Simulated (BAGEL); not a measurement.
**Be2H2Cl2O2 ((ClBe-mu-OH)2): B3LYP/def2-SVP (density fitting with qzvpp-jkfit)**

Aim: the energy change on altering one bond length of Be2H2Cl2O2 ((ClBe-mu-OH)2) at B3LYP/def2-SVP (density fitting with qzvpp-jkfit), from 2 runs. 

The results are computed with BAGEL 1.2.2.

5 further runs of the same task are left out: 1 that didn't finish, 4 set aside as unsound or not needed. Runs told in other sessions of the task aren't counted.

### 1 The molecule

The species is Be2H2Cl2O2 (8 atoms), meant as a singlet with charge 0. Geometry: a GFN2-xTB relaxation, a rough one for these elements and not checked as a minimum.

Bond lengths: Be1–Cl2 1.801 Å, Be1–O3 1.581 Å, O3–Be4 1.582 Å, Be4–Cl5 1.802 Å, Be1–O6 1.582 Å, Be4–O6 1.580 Å, O3–H7 0.954 Å, O6–H8 0.954 Å. Some angles: Cl2–Be1–O3 134.5°, Cl2–Be1–O6 134.5°, O3–Be1–O6 91.1°, Be1–O3–Be4 88.9°, O3–Be4–Cl5 134.4°, O3–Be4–O6 91.1°, Cl5–Be4–O6 134.5°, Be1–O6–Be4 88.9°, Be1–O3–H7 135.6°, Be4–O3–H7 135.5°.

### 2 A single-point energy at B3LYP/def2-SVP (density fitting with qzvpp-jkfit)

The input, input.json:

```json
{ "bagel": [

{
  "title": "molecule",
  "basis": "svp",
  "df_basis": "qzvpp-jkfit",
  "angstrom": "true",
  "geometry": [
    { "atom": "Be", "xyz": [      -0.372180,       0.943860,       0.445310 ] },
    { "atom": "Cl", "xyz": [      -0.968950,       2.479180,       1.173830 ] },
    { "atom": "O", "xyz": [       0.386630,       0.573560,      -0.891630 ] },
    { "atom": "Be", "xyz": [       0.371700,      -0.943440,      -0.444440 ] },
    { "atom": "Cl", "xyz": [       0.986270,      -2.476350,      -1.165430 ] },
    { "atom": "O", "xyz": [      -0.392110,      -0.574190,       0.889000 ] },
    { "atom": "H", "xyz": [       0.714540,       1.057170,      -1.645840 ] },
    { "atom": "H", "xyz": [      -0.725890,      -1.059800,       1.639210 ] }
  ]
},

{ "title": "ks", "xc_func": "b3lyp" },

{ "title": "print", "file": "orbitals.molden", "orbitals": "true" }

]}
```

Launch:

```
BAGEL_NUM_THREADS=1 BAGEL input.json > input.out
```

The log of the run:

```text
* using 1 threads per process

  ===============================================================
  ===============================================================

  *** Geometry ***

  { "atom" : "Be", "xyz" : [     -0.703318,      1.783637,      0.841514 ] },
  { "atom" : "Cl", "xyz" : [     -1.831050,      4.684971,      2.218217 ] },
  { "atom" : "O", "xyz" : [      0.730625,      1.083871,     -1.684937 ] },
  { "atom" : "Be", "xyz" : [      0.702411,     -1.782843,     -0.839870 ] },
  { "atom" : "Cl", "xyz" : [      1.863780,     -4.679623,     -2.202344 ] },
  { "atom" : "O", "xyz" : [     -0.740981,     -1.085062,      1.679967 ] },
  { "atom" : "H", "xyz" : [      1.350285,      1.997762,     -3.110187 ] },
  { "atom" : "H", "xyz" : [     -1.371733,     -2.002732,      3.097658 ] },

  Number of auxiliary basis functions:      548

  Since a DF basis is specified, we compute 2- and 3-index integrals:
    o Being stored without compression. Storage requirement is 0.037 GB

  Number of basis functions:       92
  Number of electrons      :       60

    * METHOD: MOLECULE                             0.30

  *** Kohn-Sham DFT ***

    * Removing 16783 points whose weight is below 1.00e-10
    * Grid points: 102465

  === Nuclear Repulsion ===
   263.3537052310

       - DIIS with orbital gradients will be used.

  === KS iteration (b3lyp / svp) ===
      0      -1076.20164071          0.10130311           0.47
      1      -1076.41755812          0.11773824           0.45
      2      -1089.59813751          0.09753840           0.45
      3      -1101.27351631          0.01801554           0.45
      4      -1101.38375591          0.01507277           0.45
      5      -1101.43326657          0.01049724           0.45
      6      -1101.48733763          0.00510121           0.45
      7      -1101.49854457          0.00119480           0.45
      8      -1101.49980120          0.00010421           0.45
      9      -1101.49980752          0.00001362           0.46
     10      -1101.49980760          0.00000847           0.45
     11      -1101.49980763          0.00000303           0.45
     12      -1101.49980764          0.00000125           0.45
     13      -1101.49980764          0.00000032           0.45
     14      -1101.49980764          0.00000010           0.45
     15      -1101.49980764          0.00000001           0.45
     16      -1101.49980764          0.00000000           0.45
    * SCF iteration converged.

    * Permanent dipole moment:
           (    0.014570,     0.001209,     0.005267) a.u.

    * METHOD: KS                                   8.31

    * METHOD: PRINT                                0.02

  ===============================================================
```

Run time: 9 s. Hardware: 1 thread of Arm Neoverse V1, shared host; peak memory 0.48 GiB.

### 3 The distorted shape at the same level

The input, job.json:

```json
{ "bagel" : [

{
  "title" : "molecule",
  "basis" : "svp",
  "df_basis" : "qzvpp-jkfit",
  "angstrom" : "true",
  "geometry" : [
    { "atom" : "Be", "xyz" : [      -0.282666,       0.713565,       0.336034 ] },
    { "atom" : "Cl", "xyz" : [      -0.968950,       2.479180,       1.173830 ] },
    { "atom" : "O", "xyz" : [       0.476144,       0.343265,      -1.000906 ] },
    { "atom" : "Be", "xyz" : [       0.461214,      -1.173735,      -0.553716 ] },
    { "atom" : "Cl", "xyz" : [       1.075784,      -2.706645,      -1.274706 ] },
    { "atom" : "O", "xyz" : [      -0.302596,      -0.804485,       0.779724 ] },
    { "atom" : "H", "xyz" : [       0.804054,       0.826875,      -1.755116 ] },
    { "atom" : "H", "xyz" : [      -0.636376,      -1.290095,       1.529934 ] }
  ]
},

{
  "title" : "ks",
  "xc_func" : "b3lyp"
},

{
  "title" : "print",
  "file" : "orbitals.molden",
  "orbitals" : "true"
}

]}
```

Launch:

```
BAGEL_NUM_THREADS=1 BAGEL job.json > job.out
```

The log of the run:

```text
* using 1 threads per process

  ===============================================================
  ===============================================================

  *** Geometry ***

  { "atom" : "Be", "xyz" : [     -0.534161,      1.348442,      0.635012 ] },
  { "atom" : "Cl", "xyz" : [     -1.831050,      4.684971,      2.218217 ] },
  { "atom" : "O", "xyz" : [      0.899782,      0.648677,     -1.891438 ] },
  { "atom" : "Be", "xyz" : [      0.871568,     -2.218038,     -1.046372 ] },
  { "atom" : "Cl", "xyz" : [      2.032937,     -5.114818,     -2.408845 ] },
  { "atom" : "O", "xyz" : [     -0.571824,     -1.520256,      1.473465 ] },
  { "atom" : "H", "xyz" : [      1.519442,      1.562567,     -3.316689 ] },
  { "atom" : "H", "xyz" : [     -1.202576,     -2.437926,      2.891156 ] },

  Number of auxiliary basis functions:      548

  Since a DF basis is specified, we compute 2- and 3-index integrals:
    o Being stored without compression. Storage requirement is 0.037 GB

  Number of basis functions:       92
  Number of electrons      :       60

    * METHOD: MOLECULE                             0.30

  *** Kohn-Sham DFT ***

    * Removing 16495 points whose weight is below 1.00e-10
    * Grid points: 102753

  === Nuclear Repulsion ===
   255.2583969744

       - DIIS with orbital gradients will be used.

  === KS iteration (b3lyp / svp) ===
      0      -1076.18286011          0.10011397           0.46
      1      -1076.34495864          0.12124206           0.45
      2      -1089.26808741          0.09805220           0.47
      3      -1101.28250663          0.01508856           0.48
      4      -1101.39654342          0.01374524           0.46
      5      -1101.43923868          0.00887474           0.45
      6      -1101.47272196          0.00597705           0.45
      7      -1101.48950630          0.00146593           0.45
      8      -1101.49062319          0.00010356           0.45
      9      -1101.49063063          0.00003151           0.46
     10      -1101.49063150          0.00001399           0.45
     11      -1101.49063171          0.00000109           0.45
     12      -1101.49063171          0.00000095           0.45
     13      -1101.49063171          0.00000012           0.45
     14      -1101.49063171          0.00000005           0.46
     15      -1101.49063171          0.00000001           0.45
     16      -1101.49063171          0.00000000           0.45
    * SCF iteration converged.

    * Permanent dipole moment:
           (   -0.136356,     0.388944,     0.189156) a.u.

    * METHOD: KS                                   8.32

    * METHOD: PRINT                                0.02

  ===============================================================
```

Wall time 9 s (1 thread of Arm Neoverse V1, shared host); peak memory 0.48 GiB.

### 4 What came out

At B3LYP/def2-SVP (density fitting with qzvpp-jkfit):

```
                                                           quantity           value
                                          first shape: total energy  -1101.49981 Eh
                                         first shape: dipole moment          0.04 D
                                           first shape: HOMO energy        -8.26 eV
                                           first shape: LUMO energy        -0.40 eV
                                         first shape: HOMO–LUMO gap         7.86 eV
                                      distorted shape: total energy  -1101.49063 Eh
                                     distorted shape: dipole moment          1.15 D
                                       distorted shape: HOMO energy        -7.75 eV
                                       distorted shape: LUMO energy        -0.63 eV
                                     distorted shape: HOMO–LUMO gap         7.12 eV
energy change with the Be1–Cl2 bond stretched from 1.801 to 2.071 Å        0.250 eV
```

With the Be1–Cl2 bond stretched from 1.801 to 2.071 Å the energy rises by 0.25 eV (5.8 kcal/mol). The first shape isn't relaxed at this level, so the change isn't measured from a minimum.
